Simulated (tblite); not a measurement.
**C3H4AgFN2 (Ag(pzH)F) at GFN2-xTB**

What is the solvation energy at fixed shape (ALPB, ether) of C3H4AgFN2 (Ag(pzH)F) at GFN2-xTB? Input form: a Python script.

The results are computed with tblite 0.8.0.

10 further runs of the same task are left out: 1 that didn't finish, 9 set aside as unsound or not needed.

**1. The molecule**

C3H4AgFN2: 11 atoms, total charge 0, spin state singlet. SMILES: `[F][Ag]<-[n]1ccc[nH]1`. The shape comes from GFN2-xTB, which is rough for such elements, and wasn't checked as a minimum. This is one conformer, not always the lowest.

Bond lengths: Ag1–N2 2.150 Å, N2–C3 1.323 Å, C3–C4 1.397 Å, C4–C5 1.376 Å, N2–N6 1.335 Å, C5–N6 1.343 Å, Ag1–F11 1.955 Å, C3–H7 1.072 Å, C4–H8 1.069 Å, C5–H9 1.071 Å, N6–H10 1.008 Å. Some angles: Ag1–N2–C3 127.8°, Ag1–N2–N6 126.1°, C3–N2–N6 106.1°, N2–Ag1–F11 177.7°, N2–C3–C4 110.5°, C3–C4–C5 104.9°, C4–C5–N6 106.8°, N2–N6–C5 111.7°, N2–C3–H7 120.8°, C4–C3–H7 128.7°.

**2. The charge distribution at GFN2-xTB**

calc.py

```python
import json
import numpy as np
from tblite.interface import Calculator

symbols = ["Ag", "N", "C", "C", "C", "N", "H", "H", "H", "H", "F"]
numbers = np.array([47, 7, 6, 6, 6, 7, 1, 1, 1, 1, 9])
positions = np.array([  # bohr
    [-0.120187, 0.140917, -5.136087],
    [-0.061152, 0.075249, -1.073251],
    [-1.463423, 1.417767, 0.502251],
    [-0.869425, 0.823146, 3.005458],
    [0.995753, -0.980069, 2.838104],
    [1.421376, -1.370694, 0.366475],
    [-2.826388, 2.743183, -0.196702],
    [-1.689831, 1.603111, 4.679642],
    [2.013824, -1.977031, 4.274863],
    [2.668955, -2.570141, -0.430328],
    [-0.069504, 0.094581, -8.830445],
])

tb = Calculator("GFN2-xTB", numbers, positions, charge=0, uhf=0)
tb.add("bond-orders")
tb.add("molecular-multipoles")
wfn = tb.singlepoint()

thr = 0.1
print(f"Total energy: {wfn.get('energy') * 27.211386:.8f} eV")
eps = np.atleast_2d(wfn.get("orbital-energies")) * 27.211386
occ = np.atleast_2d(wfn.get("orbital-occupations"))
filled = occ.sum(axis=0) if eps.shape[0] == 1 else occ[0]
homo = np.nonzero(filled > 0.5)[0].max()
print(f"HOMO {eps[0, homo]:.4f} eV")
if homo + 1 < eps.shape[1]:
    print(f"LUMO {eps[0, homo + 1]:.4f} eV, gap {eps[0, homo + 1] - eps[0, homo]:.4f} eV")
mu = wfn.get("dipole") * 2.541746
print(f"Dipole moment: {np.linalg.norm(mu):.4f} D, components " + " ".join(f"{c:.4f}" for c in mu))
q = wfn.get("charges")
print("atom     charge    atomic energy/Eh")
for i, (s, e) in enumerate(zip(symbols, wfn.get("energies"))):
    print(f"{s:<2}{i + 1:<3} {q[i]:9.4f} {e:14.6f}")
bo = wfn.get("bond-orders")
bo = bo[..., 0] if bo.ndim == 3 else bo
print("Wiberg-Mayer bond orders above {}:".format(thr))
for i in range(len(symbols)):
    for k in range(i):
        if bo[i, k] > thr:
            print(f"  {symbols[k]}{k + 1}-{symbols[i]}{i + 1}  {bo[i, k]:.3f}")
print("traceless quadrupole (xx xy yy xz yz zz, e bohr^2):", np.round(wfn.get("quadrupole"), 4))
out = {k: np.asarray(wfn.get(k)).tolist() for k in ("energy", "gradient", "charges", "dipole", "orbital-energies", "orbital-occupations", "bond-orders", "energies", "quadrupole")}
out.update(symbols=symbols, positions=(positions * 0.529177210903).tolist())
json.dump(out, open("results.json", "w"))
```

Started as:

```
$ python calc.py
```

The log of the run:

```text
------------------------------------------------------------
  cycle        total energy    energy error   density error
------------------------------------------------------------
      1     -22.88860266667  -2.3104227E+01   1.7698692E-01
      2     -22.93537946986  -4.6776803E-02   1.4199113E-01
      3     -22.94854686567  -1.3167396E-02   1.1645954E-01
      4     -22.94453363843   4.0132272E-03   6.2811243E-02
      5     -22.95231930577  -7.7856673E-03   9.6716186E-03
      6     -22.95255118624  -2.3188047E-04   6.8980620E-03
      7     -22.95257813392  -2.6947676E-05   3.2039523E-03
      8     -22.95260463557  -2.6501654E-05   8.9921002E-04
      9     -22.95260500343  -3.6786182E-07   2.3536510E-04
     10     -22.95260525535  -2.5191160E-07   1.1614788E-04
     11     -22.95260528184  -2.6492391E-08   5.2483019E-05
     12     -22.95260528785  -6.0170038E-09   2.1687245E-05
     13     -22.95260528839  -5.3523053E-10   6.1043619E-06
------------------------------------------------------------

 total:                                   0.008 sec
Total energy: -624.57220221 eV
HOMO -9.3383 eV
LUMO -7.2728 eV, gap 2.0654 eV
Dipole moment: 10.5225 D, components 1.2084 -1.1975 10.3841
atom     charge    atomic energy/Eh
Ag1      0.2314      -3.930925
N 2     -0.1211      -2.934902
C 3      0.0295      -2.144766
C 4     -0.0581      -2.150297
C 5      0.0040      -2.146964
N 6      0.0213      -2.904698
H 7      0.0633      -0.487826
H 8      0.0539      -0.493530
H 9      0.0601      -0.489387
H 10     0.1821      -0.450177
F 11    -0.4665      -4.819135
Wiberg-Mayer bond orders above 0.1:
  Ag1-N2  0.417
  N2-C3  1.470
  C3-C4  1.387
  N2-C5  0.154
  C4-C5  1.504
  N2-N6  1.194
  C3-N6  0.105
  C5-N6  1.303
  C3-H7  0.963
  C4-H8  0.973
  C5-H9  0.967
  N6-H10  0.937
  Ag1-F11  0.892
traceless quadrupole (xx xy yy xz yz zz, e bohr^2): [ 20.1049  -9.8996  19.8002   0.185    0.0891 -39.905 ]
```

It took 0.2 s on 1 thread of Arm Neoverse N1, shared host.

Atomic charges (e):

| atom | Mulliken |
| --- | --- |
| Ag1 | +0.231 |
| N2 | -0.121 |
| C3 | +0.030 |
| C4 | -0.058 |
| C5 | +0.004 |
| N6 | +0.021 |
| H7 | +0.063 |
| H8 | +0.054 |
| H9 | +0.060 |
| H10 | +0.182 |
| F11 | -0.466 |

**3. The polarisability at GFN2-xTB (ALPB ether)**

job.py

```python
import json
import numpy as np
from tblite.interface import Calculator
from tblite.library import ffi

symbols = ["Ag", "N", "C", "C", "C", "N", "H", "H", "H", "H", "F"]
numbers = np.array([47, 7, 6, 6, 6, 7, 1, 1, 1, 1, 9])
positions = np.array([  # bohr
    [-0.120187, 0.140917, -5.136087],
    [-0.061152, 0.075249, -1.073251],
    [-1.463423, 1.417767, 0.502251],
    [-0.869425, 0.823146, 3.005458],
    [0.995753, -0.980069, 2.838104],
    [1.421376, -1.370694, 0.366475],
    [-2.826388, 2.743183, -0.196702],
    [-1.689831, 1.603111, 4.679642],
    [2.013824, -1.977031, 4.274863],
    [2.668955, -2.570141, -0.430328],
    [-0.069504, 0.094581, -8.830445],
])

def dipole(field):
    calculator = Calculator("GFN2-xTB", numbers, positions, charge=0, uhf=0)
    calculator.set("verbosity", 0)
    calculator.set("accuracy", 0.01)
    calculator.add("alpb-solvation", "ether")
    calculator.add("electric-field", ffi.new("double[3]", list(field)))
    return calculator.singlepoint()

F = 0.0005  # field step, atomic units
result = dipole([0.0, 0.0, 0.0])
alpha = np.array([(dipole(F * v).get('dipole') - dipole(-F * v).get('dipole')) / (2 * F) for v in np.eye(3)])
print(f"E = {result.get('energy'):.8f} Eh")
print("polarizability tensor (bohr^3)")
for row in alpha:
    print("".join(f"{v:12.4f}" for v in row))
w = np.linalg.eigvalsh((alpha + alpha.T) / 2)
print("principal values", np.round(w, 3), " isotropic %.3f" % w.mean())
out = {k: np.asarray(result.get(k)).tolist() for k in ("energy", "gradient", "charges", "dipole", "orbital-energies", "orbital-occupations")}
out.update(symbols=symbols, positions=(positions * 0.529177210903).tolist(), alpha=alpha.tolist())
json.dump(out, open("results.json", "w"))
```

Started as:

```
$ python job.py
```

The log of the run:

```text
E = -22.97378740 Eh
polarizability tensor (bohr^3)
     48.6559    -18.6701      0.3820
    -18.6701     47.4202     -0.7213
      0.3821     -0.7215     80.3438
principal values [29.357 66.674 80.389]  isotropic 58.807
```

Wall time 0.26 s (1 thread of Arm Neoverse N1, shared host).

**4. What came out**

At GFN2-xTB:

| quantity | value |
| --- | --- |
| gas phase: total energy | -22.95261 Eh |
| gas phase: dipole moment | 10.52 D |
| gas phase: HOMO energy | -9.34 eV |
| gas phase: LUMO energy | -7.27 eV |
| gas phase: HOMO–LUMO gap | 2.07 eV |
| gas phase: largest force on an atom | 0.009 eV/Å |
| ALPB, ether: total energy | -22.97379 Eh |
| ALPB, ether: dipole moment | 11.37 D |
| ALPB, ether: HOMO energy | -9.39 eV |
| ALPB, ether: LUMO energy | -6.79 eV |
| ALPB, ether: HOMO–LUMO gap | 2.60 eV |
| ALPB, ether: largest force on an atom | 0.360 eV/Å |
| ALPB, ether: mean static polarisability | 58.8 bohr³ |
| energy change from gas to solvent at fixed shape | -0.576 eV |

What this shows: The solvent model (ALPB, ether) lowers the energy by 0.58 eV (−13.3 kcal/mol) at the same shape. The largest force (ALPB, ether) is 0.36 eV/Å: the shape isn't a stationary point for this species at this level. Mulliken charges (ALPB, ether) run from -0.52 on F11 to +0.23 on Ag1.
